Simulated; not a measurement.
# A two-dimensional sheet of SiSnCl₂ of the chair type: thickness against lattice constant

Method: DFT PBE+D3(BJ), scalar-relativistic, plane waves, PAW.

## 1. The structure to begin with

The structure is trigonal, space group P3m1 (No. 156). Conventional cell: a = 4.082 Å, b = 4.082 Å, c = 32.000 Å, α = 90.00°, β = 90.00°, γ = 120.00°. Si (site symmetry 3m) is surrounded by 1 Cl at 2.13 Å and 3 Sn at 2.50 Å. Sn (site symmetry 3m) has 1 Cl at 2.41 Å and 3 Si at 2.50 Å as nearest neighbours. Around Cl (site symmetry 3m) lie 1 Si at 2.13 Å. Cl (site symmetry 3m) has 1 Sn at 2.41 Å as nearest neighbours.

Coordinates:

```
Si Sn Cl
1.0
     4.08250    0.00000    0.00000
    -2.04125    3.53555    0.00000
     0.00000    0.00000   32.00000
Si Sn Cl
1 1 2
Direct
  0.33333 0.66667 0.51302
  0.66667 0.33333 0.48698
  0.33333 0.66667 0.57958
  0.66667 0.33333 0.41167
```

## 5. Setting up the map

Atoms count from 1 in the order of the input.

The lattice constant and the thickness of a sheet are varied, nothing relaxed.

First coordinate, lattice constant a of the sheet (both vectors scaled alike): 7 values from 4.088 to 4.610 Å. Second coordinate, thickness: height of Cl3 above Cl4, all heights scaled alike: 7 values from 4.786 to 5.595 Å.

Nothing else is relaxed. Points are written as (first, second).

(The set-up runs are not shown.)

## 6. The run at (4.610 Å, 5.595 Å)

Along c the cell is not periodic, so the sheet has no images above or below.

File input.yaml:

```yaml
crystal:
  lattice:
    - [4.61, 0.0, 0.0]
    - [-2.305, 3.9923771114, 0.0]
    - [0.0, 0.0, 34.5466666624]
  atoms:
    - { symbol: Si, position: [0.3333333333, 0.6666666667, 0.4749648545] }
    - { symbol: Sn, position: [0.6666666667, 0.3333333333, 0.4515914133] }
    - { symbol: Cl, position: [0.3333333333, 0.6666666667, 0.5402218134] }
    - { symbol: Cl, position: [0.6666666667, 0.3333333333, 0.3782669697] }
  periodic: [true, true, false]
basis:
  ecutwfc: 420
kpoints:
  mp_grid: { grid: [9, 9, 1] }
hamiltonian:
  xc: pbe
  dispersion: d3bj
scf:
  occupations: { method: gaussian, width: 0.02 }
output:
  forces: true
  stress: true
  eigenvalues: true
```

On the command line:

```sh
> dft run input.yaml --threads 1 --pin off --max-ram 3072MiB --backend cpu --events-out ev --progress --plain --runs-dir out
```

Q: Estimate wall time and peak memory on 1 thread of Arm Neoverse V1, shared host.

About 17 s, with a peak of 0.62 GiB.
